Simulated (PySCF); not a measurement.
**[Pr(SH)2]2+: other functionals and bases at one geometry**

The task here is to estimate one member of a computed series from the others.

The runs use PySCF 2.14.0; several levels, as the steps say, no spin–orbit coupling.

1 further run of the same task is left out (for a known fault of the program).

**Starting geometry**

5 atoms, charge 2, spin multiplicity 1.

Bond lengths: Pr1–S2 2.429 Å, Pr1–S4 2.429 Å, S2–H3 1.370 Å, S4–H5 1.370 Å. Angles: S2–Pr1–S4 93.7°, Pr1–S2–H3 105.6°, Pr1–S4–H5 105.6°.

Coordinates:

```
atom    x (Å)    y (Å)    z (Å)
 Pr1   0.0000   0.0000  -0.9180
  S2   1.7669  -0.1270   0.7433
  H3   2.9360  -0.2125   0.0337
  S4  -1.7669   0.1270   0.7433
  H5  -2.9360   0.2125   0.0337
```

Formal oxidation states: Pr +4. Each metal's 1 4f electrons lie in its core potential, so multiplicities, spins and levels count the valence alone. An earlier session relaxed this geometry at PBE0, Pr lcecp-2-SVP with ECP47, S def2-SVP, H def2-SVP (singlet, point group C2v).

At PBE0 on the finer grid: E = -835.656990 Eh, frontier levels not given, since the 4f levels lie in the core, Mulliken charge on Pr1 +1.46 e, largest force component 0.004 eV/Å. 

Levels to run: CAM-B3LYP; revPBE; PBE0, TZVP. Hardware: 2 threads of AMD EPYC 7R43 (Zen 3), shared host.

The first run:

The input, run.py (the lines that set the calculation):

```python
mol = gto.M(atom='''
Pr     0.00000     0.00000    -0.91801
S      1.76689    -0.12705     0.74330
H      2.93602    -0.21254     0.03367
S     -1.76689     0.12705     0.74330
H     -2.93602     0.21254     0.03367''',
    basis={'Pr': 'lcecp-2-SVP', 'S': 'def2-SVP', 'H': 'def2-SVP'},
    ecp={'Pr': 'lcecp-2-SVP'},
    charge=2, spin=0)
mf = dft.RKS(mol, xc='CAMB3LYP')
mf.grids.atom_grid = (75, 302)  # f atoms: unpruned, at least (60, 302)
mf = mf.density_fit()  # fitting sets: Pr AutoAux, S def2-universal-JKFIT, H def2-universal-JKFIT
mf.conv_tol = 1e-08; mf.max_cycle = 55
mf.kernel(dm0)  # dm0: the density of the relaxed state
```

Run with:

```sh
$ OMP_NUM_THREADS=2 python run.py
```

Among the steps run: CAM-B3LYP; revPBE; PBE0, TZVP.

One of the session's tables, all rows but one given; the rest of the session is left out.

```
              level  charge on Pr1 (e)  dipole (D)  largest force component (eV/Å)
PBE0 (relaxed here)               1.46        4.78                            0.00
          CAM-B3LYP                  ?           ?                               ?
             revPBE               1.37        4.12                            0.66
         PBE0, TZVP               1.70        4.39                            0.23
```

Q: Estimate the row for CAM-B3LYP from the others.

The run gave: charge on Pr1 (e): 1.45; dipole (D): 5.09; largest force component (eV/Å): 0.08. In the column «charge on Pr1 (e)» it lies between revPBE (1.37) and PBE0 (relaxed here) (1.46).

Times are on 2 threads of AMD EPYC 7R43 (Zen 3), shared host; the first row also made further properties. The dipole of a charged species depends on the origin, so these sizes hold for this origin alone.

The largest leftover force, 0.66 eV/Å with revPBE, stands at a geometry relaxed at another level. The Mulliken charge on Pr spans +1.37 to +1.70 e over the levels. With 4f in the core, its levels are missing from HOMO and gap, and its count is fixed, so no charge can pass from the ligands into it. Total energies of different levels can't be compared. Spin–orbit coupling is left out throughout.

Cost: 5 timed runs behind this (inputs of 5 atoms) took 8.2 to 94 s of wall time each (median 14 s), on 2 threads of AMD EPYC 7R43 (Zen 3). The machines were shared with other jobs.
